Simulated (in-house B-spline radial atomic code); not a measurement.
# At⁶⁷⁺: excited configurations in jj coupling

How much energy does it take to promote electrons of At⁶⁷⁺ to other shells? Each configuration is solved by itself and compared with the reference.

The numbers are computed with in-house B-spline radial atomic code version 1 (Dirac-Hartree-Fock, average of configuration, Fermi nucleus, basis-set limit), except any that are marked as measured or tabulated.

### 1 Starting point

* element: astatine (Z = 85)
* charge: +67
* electrons: 18
* configuration: 1s2 2s2 2p6 3s2 3p6
* Hamiltonian: Dirac-Coulomb
* nucleus: Fermi, rms radius 5.539 fm

The run's settings:

```ini
Z = 85
electrons = 18.0
configuration = 1s2 2s2 2p6 3s2 3p6
hamiltonian = dirac
method = hf
spin_polarised = False
nucleus = fermi
rms_radius = 5.539118752509976
mass_number = 210
atomic_mass = 209.987147423
speed_of_light = 137.035999084
```

From the earlier run of the reference: total energy -17765.661485 hartree. Levels, eight at most:

```tsv
orbital	occupation	energy (eV)	<r> (bohr)
1s1/2	2	-101879.2	0.01529
2s1/2	2	-22951.2	0.06298
2p1/2	2	-22291.2	0.05151
2p3/2	4	-19643.4	0.06048
3s1/2	2	-9006.78	0.1554
3p1/2	2	-8737.23	0.1457
3p3/2	4	-8043.50	0.1594
```

### 2 Run with 1s2 2s2 2p6 3s2 3p-2 3p+3 4s1

In configurations, a minus sign after the shell means j = l − 1/2 and a plus sign j = l + 1/2; the count of electrons follows.

Changes to the settings of step 1:

```diff
@@ -2,3 +2,3 @@
 electrons = 18.0
-configuration = 1s2 2s2 2p6 3s2 3p6
+configuration = 1s2 2s2 2p6 3s2 3p-2 3p+3 4s1
 hamiltonian = dirac
```

From the run's result record (rounded, not every field):

```text
{
  "status": "converged",
  "iterations": 7,
  "energy [hartree]": {"total": -17643.5391432, "kinetic": 21605.3114155, "nuclear": -40784.7106961, "coulomb": 1738.28382877, "exact_exchange": -202.423691404},
  "breit [hartree]": {"gaunt": 26.41778, "retardation": -2.490807, "frequency_dependence": -0.6172952},
  "qed [hartree]": {"self_energy": 24.21432, "uehling": -5.420238, "wichmann_kroll": 0.2616346},
  "recoil [hartree]": 0.03222062,
  "total_with_corrections [hartree]": -17601.1415338,
  "orbitals [hartree, bohr; first row names the columns]": [
    ["name", "occ", "eps", "<r>"],
    ["1s1/2", 2.0, -3747.5655, 0.015285],
    ["2s1/2", 2.0, -846.39611, 0.062941],
    ["2p1/2", 2.0, -822.30395, 0.051477],
    ["2p3/2", 4.0, -724.69949, 0.060498],
    ["3s1/2", 2.0, -332.47384, 0.15507],
    ["3p1/2", 2.0, -322.93418, 0.14532],
    ["3p3/2", 3.0, -297.36642, 0.15892],
    ["4s1/2", 1.0, -173.43469, 0.29406]
  ],
  "sum_r [bohr^k]": {"-1": 479.897, "1": 1.872993, "2": 0.3242877},
  "energy_minus_base [hartree]": 122.122342,
  "energy_minus_base_with_corrections [hartree]": 121.994281
}
```

It took 0.27 s on 1 thread, shared host.

energy_minus_base is the energy less that of the reference run.

### 3 Configuration 1s2 2s2 2p6 3s1 3p6 7f-1

Changes to the settings of step 2:

```diff
@@ -2,3 +2,3 @@
 electrons = 18.0
-configuration = 1s2 2s2 2p6 3s2 3p-2 3p+3 4s1
+configuration = 1s2 2s2 2p6 3s1 3p6 7f-1
 hamiltonian = dirac
```

From the record:

```text
{
  "status": "converged",
  "iterations": 7,
  "energy [hartree]": {"total": -17482.7889942, "kinetic": 21338.6611647, "nuclear": -40313.1422355, "coulomb": 1690.96692864, "exact_exchange": -199.274852046},
  "breit [hartree]": {"gaunt": 26.28784, "retardation": -2.502309, "frequency_dependence": -0.6604917},
  "qed [hartree]": {"self_energy": 23.72201, "uehling": -5.300483, "wichmann_kroll": 0.2561355},
  "recoil [hartree]": 0.03153601,
  "total_with_corrections [hartree]": -17440.9547562,
  "orbitals [hartree, bohr; first row names the columns]": [
    ["name", "occ", "eps", "<r>"],
    ["1s1/2", 2.0, -3750.9232, 0.015285],
    ["2s1/2", 2.0, -848.94331, 0.062984],
    ["2p1/2", 2.0, -825.15233, 0.051466],
    ["2p3/2", 4.0, -727.64966, 0.060423],
    ["3s1/2", 1.0, -335.3468, 0.15487],
    ["3p1/2", 2.0, -324.9986, 0.14516],
    ["3p3/2", 4.0, -299.2592, 0.15882],
    ["7f5/2", 1.0, -48.079789, 0.97099]
  ],
  "sum_r [bohr^k]": {"-1": 474.3473, "1": 2.55264, "2": 1.294329},
  "energy_minus_base [hartree]": 282.872491,
  "energy_minus_base_with_corrections [hartree]": 282.181058
}
```

Run time: 0.38 s. Hardware: 1 thread, shared host.

### 4 Configuration 1s2 2s2 2p-2 2p+3 3s2 3p6 7s1

Changes to the settings of step 3:

```diff
@@ -2,3 +2,3 @@
 electrons = 18.0
-configuration = 1s2 2s2 2p6 3s1 3p6 7f-1
+configuration = 1s2 2s2 2p-2 2p+3 3s2 3p6 7s1
 hamiltonian = dirac
```

From the record:

```text
{
  "status": "converged",
  "iterations": 7,
  "energy [hartree]": {"total": -17096.5248773, "kinetic": 21028.1031661, "nuclear": -39534.4480433, "coulomb": 1598.21774326, "exact_exchange": -188.397743292},
  "breit [hartree]": {"gaunt": 24.92724, "retardation": -2.295456, "frequency_dependence": -0.5210101},
  "qed [hartree]": {"self_energy": 24.00186, "uehling": -5.400305, "wichmann_kroll": 0.2606635},
  "recoil [hartree]": 0.03173175,
  "total_with_corrections [hartree]": -17055.5201467,
  "orbitals [hartree, bohr; first row names the columns]": [
    ["name", "occ", "eps", "<r>"],
    ["1s1/2", 2.0, -3761.2303, 0.015279],
    ["2s1/2", 2.0, -854.64207, 0.06276],
    ["2p1/2", 2.0, -832.56949, 0.051262],
    ["2p3/2", 3.0, -734.40822, 0.0604],
    ["3s1/2", 2.0, -336.89879, 0.15426],
    ["3p1/2", 2.0, -327.52623, 0.14436],
    ["3p3/2", 4.0, -301.33379, 0.1578],
    ["7s1/2", 1.0, -52.411227, 0.97246]
  ],
  "sum_r [bohr^k]": {"-1": 465.1878, "1": 2.640678, "2": 1.30461},
  "energy_minus_base [hartree]": 669.136608,
  "energy_minus_base_with_corrections [hartree]": 667.615668
}
```

It took 0.33 s on 1 thread, shared host.

### 5 Run with 1s2 2s2 2p6 3s1 3p6 4p-1

Changes to the settings of step 4:

```diff
@@ -2,3 +2,3 @@
 electrons = 18.0
-configuration = 1s2 2s2 2p-2 2p+3 3s2 3p6 7s1
+configuration = 1s2 2s2 2p6 3s1 3p6 4p-1
 hamiltonian = dirac
```

From the record:

```text
{
  "status": "converged",
  "iterations": 7,
  "energy [hartree]": {"total": -17604.3188375, "kinetic": 21492.2570624, "nuclear": -40635.5802755, "coulomb": 1739.31321439, "exact_exchange": -200.308838748},
  "breit [hartree]": {"gaunt": 26.55006, "retardation": -2.537568, "frequency_dependence": -0.6561878},
  "qed [hartree]": {"self_energy": 23.73845, "uehling": -5.304513, "wichmann_kroll": 0.2563746},
  "recoil [hartree]": 0.03155121,
  "total_with_corrections [hartree]": -17562.2406681,
  "orbitals [hartree, bohr; first row names the columns]": [
    ["name", "occ", "eps", "<r>"],
    ["1s1/2", 2.0, -3747.359, 0.015286],
    ["2s1/2", 2.0, -846.0025, 0.063005],
    ["2p1/2", 2.0, -822.20145, 0.051477],
    ["2p3/2", 4.0, -724.67409, 0.060449],
    ["3s1/2", 1.0, -332.96848, 0.15504],
    ["3p1/2", 2.0, -322.6923, 0.14529],
    ["3p3/2", 4.0, -296.88103, 0.15904],
    ["4p1/2", 1.0, -169.61501, 0.28622]
  ],
  "sum_r [bohr^k]": {"-1": 478.1407, "1": 1.869317, "2": 0.3217556},
  "energy_minus_base [hartree]": 161.342648,
  "energy_minus_base_with_corrections [hartree]": 160.895146
}
```

It took 0.28 s on 1 thread, shared host.

### 6 Run with 1s2 2s2 2p6 3s1 3p6 6s1

Changes to the settings of step 5:

```diff
@@ -2,3 +2,3 @@
 electrons = 18.0
-configuration = 1s2 2s2 2p6 3s1 3p6 4p-1
+configuration = 1s2 2s2 2p6 3s1 3p6 6s1
 hamiltonian = dirac
```

From the record:

```text
{
  "status": "converged",
  "iterations": 11,
  "energy [hartree]": {"total": -17507.1642252, "kinetic": 21372.1690693, "nuclear": -40378.7989937, "coulomb": 1698.91508145, "exact_exchange": -199.449382198},
  "breit [hartree]": {"gaunt": 26.32805, "retardation": -2.508045, "frequency_dependence": -0.659998},
  "qed [hartree]": {"self_energy": 23.76289, "uehling": -5.309353, "wichmann_kroll": 0.2565439},
  "recoil [hartree]": 0.03158306,
  "total_with_corrections [hartree]": -17465.2625604,
  "orbitals [hartree, bohr; first row names the columns]": [
    ["name", "occ", "eps", "<r>"],
    ["1s1/2", 2.0, -3750.3301, 0.015285],
    ["2s1/2", 2.0, -848.48524, 0.062987],
    ["2p1/2", 2.0, -824.65612, 0.051469],
    ["2p3/2", 4.0, -727.17305, 0.060428],
    ["3s1/2", 1.0, -333.79461, 0.15577],
    ["3p1/2", 2.0, -324.59047, 0.14518],
    ["3p3/2", 4.0, -298.86368, 0.15884],
    ["6s1/2", 1.0, -73.633231, 0.70244]
  ],
  "sum_r [bohr^k]": {"-1": 475.1199, "1": 2.28511, "2": 0.7814282},
  "energy_minus_base [hartree]": 258.49726,
  "energy_minus_base_with_corrections [hartree]": 257.873254
}
```

Wall time 0.38 s (1 thread, shared host).

### 7 All configurations in order

| net move | configuration | energy above the reference (eV) | with Breit, QED, recoil (eV) | largest <r> (bohr) |
| --- | --- | --- | --- | --- |
| 3p3/2 → 4s | 1s2 2s2 2p6 3s2 3p-2 3p+3 4s1 | 3323.12 | 3319.63 | 0.294 |
| 3s → 4p1/2 | 1s2 2s2 2p6 3s1 3p6 4p-1 | 4390.36 | 4378.18 | 0.286 |
| 3s → 6s | 1s2 2s2 2p6 3s1 3p6 6s1 | 7034.07 | 7017.09 | 0.702 |
| 3s → 7f5/2 | 1s2 2s2 2p6 3s1 3p6 7f-1 | 7697.35 | 7678.54 | 0.971 |
| 2p3/2 → 7s | 1s2 2s2 2p-2 2p+3 3s2 3p6 7s1 | 18208.1 | 18166.7 | 0.972 |

**Reading.** The lowest of them is 3p3/2 → 4s at 3323.12 eV and the highest 2p3/2 → 7s at 18208.1 eV. Koopmans' estimate of the ionisation threshold is 8043.50 eV; 1 configuration exceeds it by over 2 % and could autoionise. Two partly filled shells share a symmetry and can mix in the average, which may lower the energy, for: 3s → 6s. These are averages over configurations, without correlation, not spectroscopic levels.
